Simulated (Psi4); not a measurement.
# BHLYP/def2-TZVP run of [GePH4]− (SMILES [PH2][GeH2-]), part 2 of 2

Psi4 1.11. Earlier steps stand in the parts before.

**3. The triplet: energy and gradient at UBHLYP/def2-TZVP**

geh4p.py reads:

```python
import psi4

psi4.set_memory(1600000000)
psi4.set_num_threads(1)
psi4.set_output_file('run.log', False)

m = psi4.geometry("""
-1 3
P     -1.36145319    -1.69412057    -0.06135941
Ge     1.64355150     1.60027677     0.05364932
H     -0.16349910    -3.12398185     1.76953954
H     -0.12732975    -3.03221675    -1.93734722
H      0.01850042     3.18976321    -2.07461693
H     -0.00976988     3.06027918     2.25013469
units au
symmetry c1
no_reorient
no_com
""")

psi4.set_options({
    'basis': 'def2-TZVP',
    'reference': 'uks',
    'puream': True,
    'e_convergence': 1e-09,
    'd_convergence': 1e-08,
    'scf_type': 'pk',
    'dft_radial_points': 99,
    'dft_spherical_points': 590,
    'maxiter': 200,
})

e_tot, wfn = psi4.gradient("bhhlyp", molecule=m, return_wfn=True)
print('gradient / Eh bohr^-1')
print(e_tot.np.round(6))
print(f'energy = {wfn.energy():.10f} Eh')
```

Started as:

```sh
python geh4p.py
```

run.log:

```text
[ 0.00670354 -0.06484503 -0.00172224]
 [ 0.00041867  0.00746928 -0.01105739]
 [ 0.00025922  0.00689569  0.01140947]
 [-0.01802218  0.00933891 -0.00040042]
 [-0.01790167  0.00926594  0.00062753]]

    h
    h
    h

    -----------------------------------------------------------------------

    Memory:     1.5 GiB
    Threads:    1
                ecpint, einsums, f̶o̶r̶t̶e̶, gauxc, gcp, g̶d̶m̶a̶, geometric, g̶p̶u̶_̶d̶f̶c̶c̶,
                i̶n̶t̶e̶g̶r̶a̶t̶o̶r̶x̶x̶, i̶p̶i̶, libefp, m̶d̶i̶, m̶p̶2̶d̶, m̶r̶c̶c̶, ooo,
                o̶p̶e̶n̶f̶e̶r̶m̶i̶o̶n̶p̶s̶i̶4̶, pcmsolver, p̶s̶i̶4̶f̶o̶c̶k̶c̶i̶, p̶s̶i̶x̶a̶s̶,
                p̶y̶e̶i̶n̶s̶u̶m̶s̶, r̶e̶s̶p̶, s̶i̶m̶i̶n̶t̶, s̶n̶s̶m̶p̶2̶,
                v̶2̶r̶d̶m̶_̶c̶a̶s̶s̶c̶f̶

gradient() will perform analytic gradient computation.

   => Loading Basis Set <=

    Name: DEF2-TZVP
    Role: ORBITAL
    Keyword: BASIS

         ---------------------------------------------------------
                                   SCF
                              UKS Reference
                        1 Threads,   1525 MiB Core
         ---------------------------------------------------------

  ==> Geometry <==

    Molecular point group: c1
    Full point group: C1

    Geometry (in Bohr), charge = -1, multiplicity = 3:

       Center              X                  Y                   Z               Mass
    ------------   -----------------  -----------------  -----------------  -----------------
         P           -1.361453190000    -1.694120570000    -0.061359410000    30.973761998420
         GE           1.643551500000     1.600276770000     0.053649320000    73.921177761000
         H           -0.163499100000    -3.123981850000     1.769539540000     1.007825032230
         H           -0.127329750000    -3.032216750000    -1.937347220000     1.007825032230
         H            0.018500420000     3.189763210000    -2.074616930000     1.007825032230
         H           -0.009769880000     3.060279180000     2.250134690000     1.007825032230

  Running in c1 symmetry.

  Rotational constants: A =      1.72190  B =      0.10520  C =      0.10479 [cm^-1]
  Rotational constants: A =  51621.29525  B =   3153.81813  C =   3141.54506 [MHz]
  Nuclear repulsion =  158.212500299409697

  Charge       = -1
  Multiplicity = 3
  Electrons    = 52
  Nalpha       = 27
  Nbeta        = 25

  ==> Algorithm <==

  SCF Algorithm Type is PK.
  DIIS enabled.
  MOM disabled.
  Fractional occupation disabled.
  Guess Type is SAD.
  Energy threshold   = 1.00e-09
  Density threshold  = 1.00e-08
  Integral threshold = 1.00e-12

  ==> Primary Basis <==

  Basis Set: DEF2-TZVP
    Blend: DEF2-TZVP
    Number of shells: 45
    Number of basis functions: 109
    Number of Cartesian functions: 121
    Spherical Harmonics?: true
    Max angular momentum: 3

  ==> DFT Potential <==

   => LibXC <=

    Version 7.1.2

   => Composite Functional: BHANDHLYP <=

    BHandHLYP Hyb-GGA Exchange-Correlation Functional

    Defined through Gaussian implementation.

    Deriv               =              1
    GGA                 =           TRUE
    Meta                =          FALSE

    Exchange Hybrid     =           TRUE
    MP2 Hybrid          =          FALSE

   => Exchange Functionals <=

    0.5000         Becke 88

   => Exact (HF) Exchange <=

    0.5000               HF

   => Correlation Functionals <=

    1.0000   Lee, Yang & Parr

   => LibXC Density Thresholds  <==

    XC_HYB_GGA_XC_BHANDHLYP:  1.00E-15

   => Molecular Quadrature <=

    Radial Scheme          =       TREUTLER
    Pruning Scheme         =           NONE
    Nuclear Scheme         =       TREUTLER

    Blocking Scheme        =         OCTREE
    BS radius alpha        =              1
    Pruning alpha          =              1
    Radial Points          =             99
    Spherical Points       =            590
    Total Points           =         332442
    Total Blocks           =           2442
    Max Points             =            256
    Max Functions          =            107
    Weights Tolerance      =       1.00E-15

  ==> Integral Setup <==

  Using in-core PK algorithm.
   Calculation information:
      Number of atoms:                   6
      Number of AO shells:              45
      Number of primitives:             89
      Number of atomic orbitals:       121
      Number of basis functions:       109

      Integral cutoff                 1.00e-12
      Number of threads:                 1

  Performing in-core PK
  Using 35946020 doubles for integral storage.
  We computed 487514 shell quartets total.
  Whereas there are 536130 unique shell quartets.

  ==> DiskJK: Disk-Based J/K Matrices <==

    J tasked:                  Yes
    K tasked:                  Yes
    wK tasked:                  No
    Memory [MiB]:             1076
    Schwarz Cutoff:          1E-12

  Cached 7.7% of DFT collocation blocks in 0.062 [GiB].

  Minimum eigenvalue in the overlap matrix is 3.9567582404E-03.
  Reciprocal condition number of the overlap matrix is 7.7907818376E-04.
    Using symmetric orthogonalization.

  ==> Pre-Iterations <==

  SCF Guess: Superposition of Atomic Densities via on-the-fly atomic UHF (no occupation information).

   -------------------------
    Irrep   Nso     Nmo
   -------------------------
     A        109     109
   -------------------------
    Total     109     109
   -------------------------

  ==> Iterations <==

                        Total Energy        Delta E     RMS |[F,P]|

   @UKS iter SAD: -2416.85590433351581   -2.41686e+03   0.00000e+00
   @UKS iter   1: -2418.55167807399266   -1.69577e+00   2.91785e-02 DIIS/ADIIS
   @UKS iter   2: -2385.46962843450001    3.30820e+01   1.04773e-01 ADIIS
   @UKS iter   3: -2419.33672991429194   -3.38671e+01   2.53839e-02 DIIS/ADIIS
   @UKS iter   4: -2420.60045758380147   -1.26373e+00   8.42562e-04 DIIS/ADIIS
   @UKS iter   5: -2420.60953777286250   -9.08019e-03   4.46360e-04 DIIS/ADIIS
   @UKS iter   6: -2420.61170021547741   -2.16244e-03   1.47909e-04 DIIS/ADIIS
   @UKS iter   7: -2420.61243724238648   -7.37027e-04   9.22113e-05 DIIS
   @UKS iter   8: -2420.61279119124310   -3.53949e-04   3.28368e-05 DIIS
   @UKS iter   9: -2420.61285870419215   -6.75129e-05   1.81970e-05 DIIS
   @UKS iter  10: -2420.61287094271256   -1.22385e-05   6.50352e-06 DIIS
   @UKS iter  11: -2420.61287277537531   -1.83266e-06   2.70062e-06 DIIS
   @UKS iter  12: -2420.61287314987248   -3.74497e-07   1.29148e-06 DIIS
   @UKS iter  13: -2420.61287326680986   -1.16937e-07   4.05965e-07 DIIS
   @UKS iter  14: -2420.61287327871059   -1.19007e-08   1.80071e-07 DIIS
   @UKS iter  15: -2420.61287328159870   -2.88810e-09   9.16596e-08 DIIS
   @UKS iter  16: -2420.61287328259687   -9.98170e-10   6.10683e-08 DIIS
   @UKS iter  17: -2420.61287328314438   -5.47516e-10   4.82000e-08 DIIS
   @UKS iter  18: -2420.61287328367280   -5.28416e-10   2.93075e-08 DIIS
   @UKS iter  19: -2420.61287328391245   -2.39652e-10   1.48217e-08 DIIS
   @UKS iter  20: -2420.61287328395929   -4.68390e-11   7.45262e-09 DIIS
  Energy and wave function converged.

  ==> Post-Iterations <==

   Electrons on quadrature grid:
      Nalpha   =   26.9999998442 ; deviation = -1.558e-07
      Nbeta    =   24.9999998913 ; deviation = -1.087e-07
      Ntotal   =   51.9999997355 ; deviation = -2.645e-07

   @Spin Contamination Metric:   9.243574466E-03
   @S^2 Expected:                2.000000000E+00
   @S^2 Observed:                2.009243574E+00
   @S   Expected:                1.000000000E+00
   @S   Observed:                1.000000000E+00

    Orbital Energies [Eh]
    ---------------------

    Alpha Occupied:

       1A   -401.006661     2A    -77.961299     3A    -50.461690
       4A    -44.818847     5A    -44.817400     6A    -44.817045
       7A     -6.706181     8A     -6.371556     9A     -4.768578
      10A     -4.765370    11A     -4.763569    12A     -4.471134
      13A     -4.467495    14A     -4.465497    15A     -1.160220
      16A     -1.159819    17A     -1.157640    18A     -1.154794
      19A     -1.153543    20A     -0.549597    21A     -0.387011
      22A     -0.265686    23A     -0.185681    24A     -0.160784
      25A     -0.148027    26A     -0.095598    27A      0.101833

    Alpha Virtual:

      28A      0.222358    29A      0.225362    30A      0.248665
      31A      0.270154    32A      0.364930    33A      0.370084
      34A      0.382709    35A      0.394951    36A      0.400453
      37A      0.414414    38A      0.424794    39A      0.496655
      40A      0.509294    41A      0.517258    42A      0.551595
      43A      0.602191    44A      0.610262    45A      0.625104
      46A      0.639566    47A      0.674717    48A      0.710310
      49A      0.737094    50A      0.740806    51A      0.817077
      52A      0.847290    53A      0.934465    54A      1.127463
      55A      1.133515    56A      1.140167    57A      1.226114
      58A      1.231469    59A      1.239334    60A      1.279507
      61A      1.340014    62A      1.351948    63A      1.435042
      64A      1.440136    65A      1.448828    66A      1.462288
      67A      1.510560    68A      1.529185    69A      1.574443
      70A      1.596994    71A      1.615368    72A      1.681764
      73A      1.690923    74A      1.696885    75A      1.767302
      76A      1.874676    77A      1.908054    78A      1.917791
      79A      1.936579    80A      1.945028    81A      2.120528
      82A      2.171571    83A      2.185539    84A      2.205823
      85A      2.223589    86A      2.336433    87A      2.379348
      88A      2.469993    89A      2.513791    90A      2.600209
      91A      2.741117    92A      2.815612    93A      2.870901
      94A      2.891326    95A      2.965705    96A      3.006124
      97A      3.037984    98A      3.086872    99A      3.100655
     100A      3.139565   101A      3.232416   102A      4.339701
     103A      4.638511   104A      4.747464   105A      5.648587
     106A      7.743544   107A      7.751941   108A      7.883679
     109A     14.555237

    Beta Occupied:

       1A   -401.004464     2A    -77.957592     3A    -50.460147
       4A    -44.816680     5A    -44.815930     6A    -44.814848
       7A     -6.701960     8A     -6.366971     9A     -4.762899
      10A     -4.761149    11A     -4.757616    12A     -4.465745
      13A     -4.464252    14A     -4.461182    15A     -1.156874
      16A     -1.155786    17A     -1.153087    18A     -1.152484
      19A     -1.150633    20A     -0.527995    21A     -0.352660
      22A     -0.259895    23A     -0.160682    24A     -0.147968
      25A     -0.107558

    Beta Virtual:

      26A      0.085503    27A      0.224494    28A      0.236929
      29A      0.243430    30A      0.257580    31A      0.287816
      32A      0.375389    33A      0.387990    34A      0.394629
      35A      0.410725    36A      0.416313    37A      0.429078
      38A      0.436021    39A      0.517501    40A      0.522279
      41A      0.537901    42A      0.558780    43A      0.622898
      44A      0.625355    45A      0.646263    46A      0.654956
      47A      0.684326    48A      0.731586    49A      0.747409
      50A      0.753763    51A      0.828950    52A      0.850893
      53A      0.953399    54A      1.137954    55A      1.146850
      56A      1.157678    57A      1.241389    58A      1.254887
      59A      1.254971    60A      1.295642    61A      1.363476
      62A      1.368363    63A      1.445981    64A      1.455188
      65A      1.465215    66A      1.485087    67A      1.516215
      68A      1.538993    69A      1.585426    70A      1.607562
      71A      1.625280    72A      1.693386    73A      1.695485
      74A      1.709434    75A      1.781493    76A      1.880041
      77A      1.919501    78A      1.932785    79A      1.942810
      80A      1.954745    81A      2.122718    82A      2.179637
      83A      2.197608    84A      2.213906    85A      2.231871
      86A      2.344664    87A      2.385403    88A      2.472770
      89A      2.522795    90A      2.608211    91A      2.743613
      92A      2.824403    93A      2.880155    94A      2.893914
      95A      2.973547    96A      3.014516    97A      3.044093
      98A      3.091626    99A      3.106450   100A      3.151376
     101A      3.239456   102A      4.355794   103A      4.643176
     104A      4.756713   105A      5.654369   106A      7.747479
     107A      7.755065   108A      7.894062   109A     14.561303

    Final Occupation by Irrep:
              A
    DOCC [    25 ]
    SOCC [     2 ]
    NA   [    27 ]
    NB   [    25 ]

  @UKS Final Energy: -2420.61287328395929

   => Energetics <=

    Nuclear Repulsion Energy =            158.2125002994096974
    One-Electron Energy =               -3695.9201808543448351
    Two-Electron Energy =                1170.2406012224355436
    DFT Exchange-Correlation Energy =     -53.1457939514597868
    Empirical Dispersion Energy =           0.0000000000000000
    VV10 Nonlocal Energy =                  0.0000000000000000
    Total Energy =                      -2420.6128732839592885

  UHF NO Occupations:
  HONO-2 :   25  A 1.9964441
  HONO-1 :   26  A 1.0000000
  HONO-0 :   27  A 1.0000000
  LUNO+0 :   28  A 0.0035559
  LUNO+1 :   29  A 0.0005441
  LUNO+2 :   30  A 0.0002201
  LUNO+3 :   31  A 0.0001261

Computation Completed

Properties will be evaluated at   0.000000,   0.000000,   0.000000 [a0]

Properties computed using the SCF density matrix

 Multipole Moments:

 ------------------------------------------------------------------------------------
     Multipole            Electronic (a.u.)      Nuclear  (a.u.)        Total (a.u.)
 ------------------------------------------------------------------------------------

 L = 1.  Multiply by 2.5417464519 to convert [e a0] to [Debye]
 Dipole X            :        -31.8918054           31.8897518           -0.0020535
 Dipole Y            :        -26.6320894           25.8908919           -0.7411976
 Dipole Z            :         -0.8225684            0.8040972           -0.0184712
 Magnitude           :                                                    0.7414305

 ------------------------------------------------------------------------------------

	total time  =         59 seconds =       0.98 minutes

         ------------------------------------------------------------
                                   SCF GRAD
         ------------------------------------------------------------

  ==> Geometry <==

    Molecular point group: c1
    Full point group: C1

    Geometry (in Bohr), charge = -1, multiplicity = 3:

       Center              X                  Y                   Z               Mass
    ------------   -----------------  -----------------  -----------------  -----------------
         P           -1.361453190000    -1.694120570000    -0.061359410000    30.973761998420
         GE           1.643551500000     1.600276770000     0.053649320000    73.921177761000
         H           -0.163499100000    -3.123981850000     1.769539540000     1.007825032230
         H           -0.127329750000    -3.032216750000    -1.937347220000     1.007825032230
         H            0.018500420000     3.189763210000    -2.074616930000     1.007825032230
         H           -0.009769880000     3.060279180000     2.250134690000     1.007825032230

  Nuclear repulsion =  158.212500299409697

  ==> Basis Set <==

  Basis Set: DEF2-TZVP
    Blend: DEF2-TZVP
    Number of shells: 45
    Number of basis functions: 109
    Number of Cartesian functions: 121
    Spherical Harmonics?: true
    Max angular momentum: 3

  ==> DirectJKGrad: Integral-Direct SCF Gradients <==

    Gradient:                    1
    J tasked:                  Yes
    K tasked:                  Yes
    wK tasked:                  No
    Integrals threads:           1
    Schwarz Cutoff:          1E-12

  ==> DFT Potential <==

   => LibXC <=

    Version 7.1.2

   => Composite Functional: BHANDHLYP <=

    BHandHLYP Hyb-GGA Exchange-Correlation Functional

    Defined through Gaussian implementation.

    Deriv               =              1
    GGA                 =           TRUE
    Meta                =          FALSE

    Exchange Hybrid     =           TRUE
    MP2 Hybrid          =          FALSE

   => Exchange Functionals <=

    0.5000         Becke 88

   => Exact (HF) Exchange <=

    0.5000               HF

   => Correlation Functionals <=

    1.0000   Lee, Yang & Parr

   => LibXC Density Thresholds  <==

    XC_HYB_GGA_XC_BHANDHLYP:  1.00E-15

   => Molecular Quadrature <=

    Radial Scheme          =       TREUTLER
    Pruning Scheme         =           NONE
    Nuclear Scheme         =       TREUTLER

    Blocking Scheme        =         OCTREE
    BS radius alpha        =              1
    Pruning alpha          =              1
    Radial Points          =             99
    Spherical Points       =            590
    Total Points           =         332442
    Total Blocks           =           2442
    Max Points             =            256
    Max Functions          =            107
    Weights Tolerance      =       1.00E-15

  -Total Gradient:
     Atom            X                  Y                   Z
    ------   -----------------  -----------------  -----------------
       1        0.028541416137     0.031874145651     0.001143038705
       2        0.006703538079    -0.064845034729    -0.001722242714
       3        0.000418674963     0.007469281700    -0.011057390907
       4        0.000259223852     0.006895689942     0.011409470275
       5       -0.018022184588     0.009338914777    -0.000400422451
       6       -0.017901666529     0.009265939003     0.000627534100

	total time  =         17 seconds =       0.28 minutes
```

The script printed:

```text
gradient / Eh bohr^-1
[[ 0.028541  0.031874  0.001143]
 [ 0.006704 -0.064845 -0.001722]
 [ 0.000419  0.007469 -0.011057]
 [ 0.000259  0.006896  0.011409]
 [-0.018022  0.009339 -0.0004  ]
 [-0.017902  0.009266  0.000628]]
energy = -2420.6128732840 Eh
```

Wall time 78 s (1 thread of Intel Xeon Platinum 8259CL at 2.50GHz (Skylake/Cascade Lake), shared host); peak memory 0.6 GiB.

**4. Summary of results**

The summary covers parts 1 to 2.

At BHLYP/def2-TZVP:

| quantity | value |
| --- | --- |
| singlet: total energy | -2420.75588 Eh |
| singlet: HOMO energy | -1.02 eV |
| singlet: LUMO energy | 6.07 eV |
| singlet: HOMO–LUMO gap (to an unbound level, set by the basis) | 7.10 eV |
| triplet: total energy | -2420.61287 Eh |
| triplet: HOMO energy (highest over α and β) | 2.77 eV |
| triplet: ⟨S²⟩ | 2.009 |
| triplet: largest force on an atom | 3.353 eV/Å |
| vertical energy of the triplet above the singlet | 3.891 eV |

At this shape the triplet lies 3.89 eV (375 kJ/mol) above the singlet. For an anion a state so high probably lies above electron detachment. The HOMO (triplet) lies at positive energy, 2.77 eV; only total energies tell whether the electron is bound.
